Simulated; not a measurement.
# Te2Mo: further runs on the relaxed cell, part 3 of 4

Aim: for Te2Mo, relax it again with other functionals.

DFT PBE+D3(BJ), scalar-relativistic, plane waves, PAW. Earlier steps stand in the parts before. Steps at another level of theory say so in their titles or inputs.

## (4) Relaxing with LDA

Changes to input.yaml since step 3:

```diff
@@ -23,3 +23,3 @@
 hamiltonian:
-  xc: pbe
+  xc: lda
 scf:
```

Run with:

```bash
$ dft run input.yaml --threads 8 --pin off --max-ram 22528MiB --backend cpu --events-out ev --progress --plain --runs-dir out
```

The program printed:

```text
Warning: RAYON_NUM_THREADS=8 ignored (pool sized by the plan → 8); use --threads N
Engine: dft, x86_64-unknown-linux-gnu
Pseudopotentials: kind: paw
Pseudopotential: Mo, paw, valence charge 14, recommended cutoff 420 eV (normal), Mo.paw
Pseudopotential: Te, paw, valence charge 16, recommended cutoff 420 eV (normal), Te.paw
Functional definition: SPW92
  exchange = slater_x
  correlation = pw_c
Crystal: 12 atoms, lattice volume = 291.675 Å³
Basis set: ecut = 420 eV, 5703 PW (Γ)
Bands: 111, of which v1, the nominal top of the filled ones, is band 92 counted from 1 (91 counted from 0)
Symmetry: 4 space group operations
Space group: Pmn21 (ITA 31), of the structure as read, at distance tolerance 6.6e-5 Å
k-points: 72 of 240 (time reversal used)
Non-local potential: Mo, projectors of the file, l = 0: 3, l = 1: 2, l = 2: 2, l = 3: 1
Non-local potential: Te, projectors of the file, l = 0: 2, l = 1: 2, l = 2: 2, l = 3: 2
PAW form: soft (Blöchl's): semilocal exchange-correlation on the pseudo side does not see the compensation charge
PAW frozen core: Mo, regenerated for the run's functional, and the local potential with it (the file was generated under x = pbe(κ = 0.804, μ = 0.2195149727645171), c = pbe(β = 0.06672455060314922))
PAW frozen core: Te, regenerated for the run's functional, and the local potential with it (the file was generated under x = pbe(κ = 0.804, μ = 0.2195149727645171), c = pbe(β = 0.06672455060314922))
PAW one-centre angular grid: Mo, 590 points (default); XC on 64 Gauss nodes
PAW one-centre angular grid: Te, 590 points (default); XC on 64 Gauss nodes
Initial density: superposition of atomic densities (neutral atoms: chi_scale 0, normalization atom), corrected by the library's trained network
Initial wavefunctions: pseudopotential atomic-orbital guess
Functional: x = slater, c = lda
SCF iter   1: F=—  HF=-73992.249667 eV  |F-HF|=—  |Δ(HF+E_count)|=         —  Δρ=7.65e-3  dr2=1.76e-1  ethr=1.77e-3  ⟨swp⟩=6.7  Hψ=29888  notcnv=0  defer=19
preconditioner: auto → LDOS  [metal: Δε(μ)=0.022 eV  Ē_g=7.318 eV  σ=0.100 eV  W_gap=0.12  n_scr=84 (ndim 8)  ℏωp=18.4 eV  f_vac=0.011  D(μ)=4.06/eV (n_scr^D=16)  β→1.0]
SCF iter   2: F=—  HF=-73992.252137 eV  |F-HF|=—  |Δ(HF+E_count)|=   2.47e-3  Δρ=4.83e-3  dr2=2.17e-1  ethr=9.55e-5  ⟨swp⟩=2.4  Hψ=13607  notcnv=0  defer=390
SCF iter   3: F=—  HF=-73992.229278 eV  |F-HF|=—  |Δ(HF+E_count)|=   2.29e-2  Δρ=1.50e-3  dr2=1.96e-2  ethr=9.55e-5  ⟨swp⟩=2.0  Hψ=9587  notcnv=0  defer=390
SCF iter   4: F=—  HF=-73992.226876 eV  |F-HF|=—  |Δ(HF+E_count)|=   2.40e-3  Δρ=2.21e-4  dr2=2.34e-4  ethr=1.07e-5  ⟨swp⟩=2.0  Hψ=8994  notcnv=0  defer=390
SCF iter   5: F=—  HF=-73992.226819 eV  |F-HF|=—  |Δ(HF+E_count)|=   5.74e-5  Δρ=5.17e-5  dr2=1.94e-5  ethr=1.27e-7  ⟨swp⟩=2.1  Hψ=13066  notcnv=0  defer=390
SCF iter   6: F=—  HF=-73992.226819 eV  |F-HF|=—  |Δ(HF+E_count)|=   3.90e-7  Δρ=1.17e-5  dr2=4.77e-7  ethr=1.05e-8  ⟨swp⟩=3.0  Hψ=15142  notcnv=0  defer=52
SCF iter   7: F=-73992.226819 eV  HF=-73992.226819 eV  |F-HF|=3.44e-8  |Δ(HF+E_count)|=  5.82e-10  Δρ=4.38e-6  dr2=5.70e-8  ethr=5.43e-11  ⟨swp⟩=11.0  Hψ=36357  notcnv=0
SCF 1 converged in 7 iterations: F = -73992.226819 eV  dr2 = 5.70e-8
relax step   1: F+E_penalty+E_count = -73992.22681898 eV  Δ(F+E_penalty+E_count) = +0.000e0 eV  max|allowed force component| = 4.807e-1 eV/Å  Δτ_max = 0.0000 Å  P = -2.528 GPa  Ω = 291.675 Å³  (7 SCF iters, dr2 threshold 1.00e-7 eV, accepted)
Crystal: 12 atoms, lattice volume = 284.700 Å³
Basis set: ecut = 420 eV, 5563 PW (Γ)
Initial density: handed on by an earlier stage of this run
Initial wavefunctions: those handed on with the density
iter 1 solved again at ethr=4.46e-4 eV; its pass at ethr=3.10e-3 eV (dr2=8.21e-1 eV) is discarded
SCF iter   1: F=—  HF=-73992.019325 eV  |F-HF|=—  |Δ(HF+E_count)|=         —  Δρ=9.94e-3  dr2=8.27e-1  ethr=4.46e-4  ⟨swp⟩=1.8  Hψ=42344  notcnv=0
preconditioner: auto → LDOS  [metal: Δε(μ)=0.001 eV  Ē_g=7.643 eV  σ=0.100 eV  W_gap=0.01  n_scr=84 (ndim 8)  ℏωp=18.7 eV  f_vac=0.027  D(μ)=4.19/eV (n_scr^D=16)  β→1.0]
SCF iter   2: F=—  HF=-73992.032595 eV  |F-HF|=—  |Δ(HF+E_count)|=   1.33e-2  Δρ=1.03e-2  dr2=9.23e-1  ethr=4.46e-4  ⟨swp⟩=3.1  Hψ=12267  notcnv=0  defer=1
SCF iter   3: F=—  HF=-73991.916544 eV  |F-HF|=—  |Δ(HF+E_count)|=   1.16e-1  Δρ=7.98e-4  dr2=2.69e-3  ethr=4.46e-4  ⟨swp⟩=2.1  Hψ=9860  notcnv=0  defer=580
SCF iter   4: F=—  HF=-73991.916716 eV  |F-HF|=—  |Δ(HF+E_count)|=   1.72e-4  Δρ=2.87e-4  dr2=3.71e-4  ethr=1.46e-6  ⟨swp⟩=2.0  Hψ=14065  notcnv=0  defer=580
SCF iter   5: F=—  HF=-73991.916641 eV  |F-HF|=—  |Δ(HF+E_count)|=   7.55e-5  Δρ=7.84e-5  dr2=3.82e-5  ethr=2.02e-7  ⟨swp⟩=2.0  Hψ=13551  notcnv=0  defer=580
SCF iter   6: F=-73991.916634 eV  HF=-73991.916635 eV  |F-HF|=6.78e-7  |Δ(HF+E_count)|=   5.82e-6  Δρ=1.96e-5  dr2=1.16e-6  ethr=6.52e-10  ⟨swp⟩=9.1  Hψ=39456  notcnv=0
SCF 2 converged in 6 iterations: F = -73991.916634 eV  dr2 = 1.16e-6
relax step   2: F+E_penalty+E_count = -73991.91663425 eV  Δ(F+E_penalty+E_count) = +3.102e-1 eV  max|allowed force component| = 1.328e0 eV/Å  Δτ_max = 0.1013 Å  P = +6.150 GPa  Ω = 284.700 Å³  energy of the carried Pulay correction = +1.611e-3 eV  (6 SCF iters, dr2 threshold 1.20e-6 eV, rejected (line search))
Crystal: 12 atoms, lattice volume = 287.239 Å³
Basis set: ecut = 420 eV, 5575 PW (Γ)
iter 1 solved again at ethr=2.66e-4 eV; its pass at ethr=3.10e-3 eV (dr2=4.89e-1 eV) is discarded
SCF iter   1: F=—  HF=-73992.355060 eV  |F-HF|=—  |Δ(HF+E_count)|=         —  Δρ=8.09e-3  dr2=4.87e-1  ethr=2.66e-4  ⟨swp⟩=1.5  Hψ=41717  notcnv=0
preconditioner: auto → Kerker (q_TF=auto, 2.533 Å⁻¹)  [metal: Δε(μ)=0.020 eV  Ē_g=7.456 eV  σ=0.100 eV  W_gap=0.11  n_scr=84 (ndim 8)  ℏωp=18.6 eV  f_vac=0.010  D(μ)=3.95/eV (n_scr^D=16)]
SCF iter   2: F=—  HF=-73992.315104 eV  |F-HF|=—  |Δ(HF+E_count)|=   4.00e-2  Δρ=4.55e-3  dr2=1.75e-1  ethr=2.65e-4  ⟨swp⟩=1.0  Hψ=7992  notcnv=0
SCF iter   3: F=—  HF=-73992.293613 eV  |F-HF|=—  |Δ(HF+E_count)|=   2.15e-2  Δρ=5.46e-4  dr2=2.37e-3  ethr=9.50e-5  ⟨swp⟩=1.5  Hψ=8107  notcnv=0
SCF iter   4: F=—  HF=-73992.293428 eV  |F-HF|=—  |Δ(HF+E_count)|=   1.85e-4  Δρ=1.34e-4  dr2=8.54e-5  ethr=1.29e-6  ⟨swp⟩=2.0  Hψ=10022  notcnv=0
SCF iter   5: F=—  HF=-73992.293404 eV  |F-HF|=—  |Δ(HF+E_count)|=   2.37e-5  Δρ=4.43e-5  dr2=1.05e-5  ethr=4.64e-8  ⟨swp⟩=2.0  Hψ=12192  notcnv=0
SCF iter   6: F=—  HF=-73992.293406 eV  |F-HF|=—  |Δ(HF+E_count)|=   1.72e-6  Δρ=1.16e-5  dr2=8.77e-7  ethr=5.73e-9  ⟨swp⟩=2.0  Hψ=12157  notcnv=0
SCF iter   7: F=—  HF=-73992.293405 eV  |F-HF|=—  |Δ(HF+E_count)|=   1.44e-7  Δρ=3.73e-6  dr2=7.82e-8  ethr=4.77e-10  ⟨swp⟩=2.0  Hψ=10020  notcnv=0
SCF iter   8: F=—  HF=-73992.293405 eV  |F-HF|=—  |Δ(HF+E_count)|=   5.84e-9  Δρ=1.15e-6  dr2=1.33e-8  ethr=4.25e-11  ⟨swp⟩=2.0  Hψ=10177  notcnv=0
SCF iter   9: F=—  HF=-73992.293405 eV  |F-HF|=—  |Δ(HF+E_count)|=   1.27e-9  Δρ=3.77e-7  dr2=1.40e-9  ethr=7.23e-12  ⟨swp⟩=2.3  Hψ=10292  notcnv=0
SCF iter  10: F=—  HF=-73992.293405 eV  |F-HF|=—  |Δ(HF+E_count)|=  2.91e-10  Δρ=1.40e-7  dr2=1.44e-10  ethr=1.00e-12  ⟨swp⟩=2.3  Hψ=11508  notcnv=0
SCF iter  11: F=-73992.293405 eV  HF=-73992.293405 eV  |F-HF|=1.46e-11  |Δ(HF+E_count)|=  2.91e-11  Δρ=6.09e-8  dr2=2.33e-11  ethr=1.00e-12  ⟨swp⟩=5.2  Hψ=27140  notcnv=0
SCF 3 converged in 11 iterations: F = -73992.293405 eV  dr2 = 2.33e-11
relax step   3: F+E_penalty+E_count = -73992.29340540 eV  Δ(F+E_penalty+E_count) = -6.659e-2 eV  max|allowed force component| = 7.546e-2 eV/Å  Δτ_max = 0.0210 Å  P = -0.057 GPa  Ω = 287.239 Å³  energy of the carried Pulay correction = +1.020e-3 eV  (11 SCF iters, accepted)
[... 10 lines left out ...]
relax step   4: F+E_penalty+E_count = -73992.29573683 eV  Δ(F+E_penalty+E_count) = -2.331e-3 eV  max|allowed force component| = 1.179e-2 eV/Å  Δτ_max = 0.0136 Å  P = +0.013 GPa  Ω = 288.476 Å³  energy of the carried Pulay correction = +7.338e-4 eV  (5 SCF iters, dr2 threshold 3.56e-7 eV, accepted)
[... 10 lines left out ...]
relax step   5: F+E_penalty+E_count = -73992.29571392 eV  Δ(F+E_penalty+E_count) = +2.291e-5 eV  max|allowed force component| = 1.188e-2 eV/Å  Δτ_max = 0.0036 Å  P = -0.006 GPa  Ω = 288.672 Å³  energy of the carried Pulay correction = +6.886e-4 eV  (5 SCF iters, dr2 threshold 8.69e-9 eV, accepted)
[... 10 lines left out ...]
relax step   6: F+E_penalty+E_count = -73992.29577174 eV  Δ(F+E_penalty+E_count) = -5.782e-5 eV  max|allowed force component| = 1.354e-3 eV/Å  Δτ_max = 0.0022 Å  P = +0.001 GPa  Ω = 288.704 Å³  energy of the carried Pulay correction = +6.813e-4 eV  (5 SCF iters, dr2 threshold 8.83e-9 eV, accepted)
Initial wavefunctions: pseudopotential atomic-orbital guess (no wavefunctions were taken with the density)
iter 1 solved again at ethr=2.77e-7 eV; its pass at ethr=3.10e-3 eV (dr2=5.10e-4 eV) is discarded
SCF iter   1: F=—  HF=-73992.295083 eV  |F-HF|=—  |Δ(HF+E_count)|=         —  Δρ=7.39e-5  dr2=4.08e-7  ethr=2.77e-7  ⟨swp⟩=4.0  Hψ=50706  notcnv=0
eigensolver tolerance schedule: the retry pair's looser diagonalisation over-reported the residual by 1250.61 of it (diagonalisation noise at 0.13 of the residual, at the tolerance the schedule requests for it); recorded, not acted on — ethr = c·dr2/N_el stays at c = 1.0e-1
SCF iter   2: F=—  HF=-73992.295096 eV  |F-HF|=—  |Δ(HF+E_count)|=   1.29e-5  Δρ=2.58e-6  dr2=2.42e-8  ethr=2.22e-10  ⟨swp⟩=2.4  Hψ=14742  notcnv=0
SCF iter   3: F=—  HF=-73992.295096 eV  |F-HF|=—  |Δ(HF+E_count)|=   8.75e-9  Δρ=1.64e-6  dr2=2.18e-8  ethr=1.31e-11  ⟨swp⟩=2.0  Hψ=14358  notcnv=0
SCF iter   4: F=—  HF=-73992.295096 eV  |F-HF|=—  |Δ(HF+E_count)|=   3.61e-9  Δρ=5.06e-7  dr2=7.68e-10  ethr=1.18e-11  ⟨swp⟩=2.0  Hψ=11515  notcnv=0
SCF iter   5: F=-73992.295096 eV  HF=-73992.295096 eV  |F-HF|=5.82e-11  |Δ(HF+E_count)|=  5.09e-10  Δρ=1.05e-7  dr2=3.64e-11  ethr=1.00e-12  ⟨swp⟩=7.4  Hψ=31838  notcnv=0
SCF 7 converged in 5 iterations: F = -73992.295096 eV  dr2 = 3.64e-11
relax step   7: F+E_penalty+E_count = -73992.29509584 eV  Δ(F+E_penalty+E_count) = +6.759e-4 eV  max|allowed force component| = 1.354e-3 eV/Å  Δτ_max = 0.0000 Å  P = +0.001 GPa  Ω = 288.704 Å³  stress off target by 3.43e-3 GPa  SCF on the basis re-selected at this cell (its energy is not comparable with the rows above)  (5 SCF iters)
basis re-selected at this cell: Δ(F+E_penalty+E_count) = +6.759e-4 eV, ΔP = +0.000 GPa vs the last step (what re-selecting the basis moved, of the pressure what is left beyond the Pulay correction that the steps carried, after the strain that the cell walked since its last selection, with what the two solves' SCF thresholds leave and, on support functions, any second-order correction that the steps lacked; it is no measure of the basis error at this ecutwfc). This SCF's stress stands 3.43e-3 GPa from its target on what of the cell is left free (relax.cell.stress_tol is 5.00e-2 GPa) and its largest allowed force component is 1.35e-3 eV/Å (relax.f_tol is 5.00e-3 eV/Å): within both
SCF converged after 5 iterations
Free energy (F): -73992.295096 eV
Harris-Foulkes:  -73992.295096 eV  (|F-HF|=5.82e-11)
Internal energy: -73992.273856 eV  (E = F + TS)
E sigma→0 (E₀):  -73992.284476 eV
Entropy (-TS):   -0.021240 eV (-1.770 meV/atom)
Fermi energy:    13.168549 eV
--- Per-component energies (eV) ---
  E_band       = -2219.863976
  E_kinetic    = 3238.000594
  E_local      = -14322.102871  (includes V_loc(G=0)·N_el)
  E_nonlocal   = -1841.449810
  E_hartree    = 8062.824402
  E_xc         = -1728.566157
  E_vxc        = -1764.162107  (∫ρ·V_xc dr)
  E_paw        = -48442.158504  (= ΣΔE_a)
  E_vpaw       = -3655.796603  (= ΣTr[D̂ρ^β])
  E_aug_tail   = -0.001394  (compensation charges beyond the density's cutoff)
  E_ewald      = -18966.140670
  E_core_change = 7.320554  (= ΣΔE_core)
  E_smearing   = -0.021240  (= −TS)
  E_closure    = 0.000000  (closes the sum)
  Σ components = -73992.295096   (vs F -73992.295096, Δ=0.00e0)
--- Forces (eV/Å), atoms counted from 1 ---
  atom   1  Mo     0.00000000     0.00135421     0.00051450
  atom   2  Mo     0.00000000    -0.00135421     0.00051450
  atom   3  Mo     0.00000000     0.00088630    -0.00104154
  atom   4  Mo     0.00000000    -0.00088630    -0.00104154
  atom   5  Te     0.00000000    -0.00032520     0.00028456
  atom   6  Te    -0.00000000     0.00032520     0.00028456
  atom   7  Te     0.00000000     0.00028893     0.00000886
  atom   8  Te     0.00000000    -0.00028893     0.00000886
  atom   9  Te     0.00000000    -0.00059176     0.00006443
  atom  10  Te     0.00000000     0.00059176     0.00006443
  atom  11  Te     0.00000000     0.00005739     0.00016981
  atom  12  Te     0.00000000    -0.00005739     0.00016981
  max |Σ_I F_I| component: 1.24e-6 eV/Å
--- Stress (GPa, compression-positive) ---
        0.003435       0.000000      -0.000000
        0.000000      -0.001378      -0.000000
       -0.000000      -0.000000       0.000577
  P = ⅓ Tr σ = 0.0009 GPa (0.009 kbar)
--- Band table (eV; the first three rows and the last of 72) ---
  k-point 0: bands = ["-47.7946", "-47.7946", "-47.7272", "-47.7272", "-23.8576", "-23.8569", "-23.8452", "-23.8443", "-23.8398", "-23.8388", "-23.8301", "-23.8295", "-23.8154", "-23.8151", "-23.8056", "-23.8035", "-23.7982", "-23.7982", "-23.7906", "-23.7904", "-23.7874", "-23.7873", "-23.7866", "-23.7844", "-23.7774", "-23.7774", "-23.7746", "-23.7736", "-23.7729", "-23.7725", "-23.7639", "-23.7630", "-23.7470", "-23.7470", "-23.7312", "-23.7311", "-23.7162", "-23.7159", "-23.7054", "-23.7054", "-23.6986", "-23.6983", "-23.6915", "-23.6915", "-22.1302", "-22.1302", "-22.0105", "-22.0104", "-22.0081", "-22.0081", "-21.8386", "-21.8384", "-21.8320", "-21.8320", "-21.6740", "-21.6740", "-0.4454", "-0.0252", "0.5257", "1.2299", "1.4855", "1.7200", "1.7469", "2.0601", "6.8973", "7.0636", "7.3223", "7.7605", "8.3147", "8.5825", "8.6971", "8.8734", "9.3489", "10.3926", "10.4038", "10.4671", "10.5041", "10.5221", "10.8395", "10.9314", "11.0796", "11.2143", "11.6145", "11.8090", "12.0502", "12.3158", "12.4633", "12.6524", "12.7208", "12.9294", "13.2366", "13.4531", "13.5552", "13.7918", "13.9917", "14.1088", "14.2306", "14.9702", "15.1113", "15.1338", "15.4389", "15.9048", "16.0723", "16.1569", "16.2302", "16.4583", "16.6206", "16.9052", "17.6870", "17.7832", "18.2650"]
  k-point 1: bands = ["-47.7946", "-47.7946", "-47.7272", "-47.7272", "-23.8575", "-23.8570", "-23.8450", "-23.8445", "-23.8397", "-23.8390", "-23.8301", "-23.8296", "-23.8154", "-23.8152", "-23.8053", "-23.8039", "-23.7982", "-23.7982", "-23.7906", "-23.7904", "-23.7874", "-23.7874", "-23.7862", "-23.7846", "-23.7774", "-23.7774", "-23.7744", "-23.7738", "-23.7729", "-23.7726", "-23.7638", "-23.7631", "-23.7470", "-23.7470", "-23.7312", "-23.7312", "-23.7162", "-23.7160", "-23.7054", "-23.7054", "-23.6985", "-23.6984", "-23.6915", "-23.6915", "-22.1302", "-22.1302", "-22.0105", "-22.0104", "-22.0081", "-22.0081", "-21.8385", "-21.8385", "-21.8320", "-21.8320", "-21.6740", "-21.6740", "-0.4057", "-0.1301", "0.6711", "1.1560", "1.4893", "1.5814", "1.8880", "2.0443", "6.9436", "7.1922", "7.2270", "7.8360", "8.1301", "8.2284", "8.7906", "9.1078", "9.5091", "10.4088", "10.4735", "10.4911", "10.5005", "10.5086", "10.5215", "11.0727", "11.1380", "11.1584", "11.6174", "11.7453", "12.1015", "12.3463", "12.4300", "12.4497", "12.9597", "12.9888", "13.1759", "13.4323", "13.5708", "13.7202", "14.0105", "14.0933", "14.3787", "14.9939", "15.0092", "15.1653", "15.3749", "15.5508", "16.1773", "16.3233", "16.3824", "16.4672", "16.5667", "16.7893", "17.8644", "17.8769", "18.2973"]
  k-point 2: bands = ["-47.7946", "-47.7946", "-47.7272", "-47.7272", "-23.8573", "-23.8573", "-23.8448", "-23.8448", "-23.8393", "-23.8393", "-23.8298", "-23.8298", "-23.8153", "-23.8153", "-23.8046", "-23.8046", "-23.7982", "-23.7982", "-23.7905", "-23.7905", "-23.7874", "-23.7874", "-23.7854", "-23.7854", "-23.7774", "-23.7774", "-23.7741", "-23.7741", "-23.7727", "-23.7727", "-23.7634", "-23.7634", "-23.7470", "-23.7470", "-23.7312", "-23.7312", "-23.7161", "-23.7161", "-23.7054", "-23.7054", "-23.6984", "-23.6984", "-23.6915", "-23.6915", "-22.1302", "-22.1302", "-22.0104", "-22.0104", "-22.0081", "-22.0081", "-21.8385", "-21.8385", "-21.8320", "-21.8320", "-21.6740", "-21.6740", "-0.2921", "-0.2921", "0.9373", "0.9373", "1.5092", "1.5092", "1.9911", "1.9911", "7.0666", "7.0666", "7.5485", "7.5485", "8.0687", "8.0687", "8.9693", "8.9693", "10.0266", "10.0266", "10.4498", "10.4498", "10.4893", "10.4893", "10.7933", "10.7933", "11.2229", "11.2229", "11.6493", "11.6493", "12.2324", "12.2324", "12.4067", "12.4067", "13.0526", "13.0526", "13.2773", "13.2773", "13.6272", "13.6272", "14.0535", "14.0535", "14.6757", "14.6757", "15.2092", "15.2092", "15.2553", "15.2553", "16.4058", "16.4058", "16.4720", "16.4720", "16.5351", "16.5351", "18.0691", "18.0691", "18.3241"]
  k-point 71: bands = ["-47.7562", "-47.7562", "-47.7524", "-47.7524", "-23.8629", "-23.8629", "-23.8488", "-23.8488", "-23.8255", "-23.8255", "-23.8241", "-23.8241", "-23.8112", "-23.8112", "-23.8101", "-23.8101", "-23.7987", "-23.7987", "-23.7912", "-23.7912", "-23.7884", "-23.7884", "-23.7856", "-23.7856", "-23.7734", "-23.7734", "-23.7711", "-23.7711", "-23.7615", "-23.7615", "-23.7547", "-23.7547", "-23.7481", "-23.7481", "-23.7442", "-23.7442", "-23.7124", "-23.7124", "-23.7055", "-23.7055", "-23.6966", "-23.6966", "-23.6904", "-23.6904", "-22.1626", "-22.1626", "-22.1552", "-22.1552", "-21.9209", "-21.9209", "-21.9161", "-21.9161", "-21.7356", "-21.7356", "-21.7349", "-21.7349", "1.8326", "1.8326", "1.9253", "1.9253", "2.2073", "2.2073", "2.2501", "2.2501", "6.9285", "6.9285", "6.9769", "6.9769", "7.9646", "7.9646", "8.0590", "8.0590", "9.3407", "9.3407", "9.5494", "9.5494", "10.3058", "10.3058", "10.3358", "10.3358", "10.6826", "10.6826", "10.7534", "10.7534", "11.1080", "11.1080", "11.2198", "11.2198", "12.0137", "12.0137", "12.1024", "12.1024", "14.1018", "14.1018", "14.1873", "14.1873", "14.7833", "14.7833", "14.8590", "14.8590", "15.2720", "15.2720", "15.4503", "15.4503", "16.4496", "16.4496", "16.6150", "16.6150", "17.7348", "17.7348", "17.8240"]
--- Relaxed structure (6 steps of the walk, 5 accepted, 1 SCFs on fresh bases) ---
  F+E_penalty+E_count = -73992.29509584 eV   max|allowed force component| = 1.354e-3 eV/Å   (the final SCF, on the basis selected at the relaxed cell)
  cell:  # Å, volume = 288.7037 Å³
    - [3.439976951406058, 6.046335278552703e-34, -2.378827914728495e-18]
    - [1.1032420429721753e-33, 6.293239610489547, 1.4709893906295671e-33]
    - [-9.100871424524015e-18, 3.0842595279225756e-33, 13.335908965843078]
  atoms:
    - { symbol: Mo, position: [7.546248927049436e-20, 0.6023458288462602, 0.4988415665781849] }
    - { symbol: Mo, position: [0.5, 0.39765417115373985, 0.9988415665781849] }
    - { symbol: Mo, position: [-7.472848372478732e-20, 0.035687890194531655, 0.013234683989247297] }
    - { symbol: Mo, position: [0.5, 0.9643121098054684, 0.5132346839892473] }
    - { symbol: Te, position: [-1.513561464730036e-18, 0.8579992820744711, 0.6588092465869945] }
    - { symbol: Te, position: [0.5, 0.14200071792552904, 0.15880924658699433] }
    - { symbol: Te, position: [-1.2192149163038165e-18, 0.6451722083330012, 0.11074044863238997] }
    - { symbol: Te, position: [0.5, 0.35482779166699896, 0.61074044863239] }
    - { symbol: Te, position: [1.4965760103531944e-18, 0.2942729025794767, 0.853353924584176] }
    - { symbol: Te, position: [0.5, 0.7057270974205234, 0.35335392458417614] }
    - { symbol: Te, position: [1.2354663651349515e-18, 0.2118898004001607, 0.4008411096290076] }
    - { symbol: Te, position: [0.5, 0.7881101995998395, 0.9008411096290075] }
```

Run time: 5.7 min. Hardware: 8 threads of Intel Xeon at 2.50GHz (Skylake/Cascade Lake), shared host; peak memory 2.7 GiB.

Relaxation path:

```
step  energy from step 1 (eV/cell)  largest force component (eV/Å)  pressure (GPa)  volume (Å³)
   1                        0.0000                          0.4807           -2.53       291.67
   2                        0.3102                          1.3279            6.15       284.70
   3                       -0.0666                          0.0755           -0.06       287.24
   4                       -0.0689                          0.0118            0.01       288.48
   5                       -0.0689                          0.0119           -0.01       288.67
   6                       -0.0690                          0.0014            0.00       288.70
   7                       -0.0683                          0.0014            0.00       288.70
```

Step 1 is the start. Step 7 repeats the geometry before it on a plane-wave basis chosen anew for that cell, so its energy need not be comparable with the rows above. Step 2 was tried and not accepted.

|  | before | after | change |
| --- | --- | --- | --- |
| a (Å) | 3.470 | 3.440 | -0.9 % |
| b (Å) | 6.332 | 6.293 | -0.6 % |
| c (Å) | 13.276 | 13.336 | +0.5 % |
| volume (Å³/atom) | 24.31 | 24.06 | -1.0 % |
| shortest distance (Å) | 2.696 | 2.672 | -0.9 % |
| space group (0.01 Å) | Pmn2_1 | Pmn2_1 | same |

The run keeps the 4 symmetry operations of the start, so it could not have lowered the symmetry.

(Continued in part 4 of 4.)
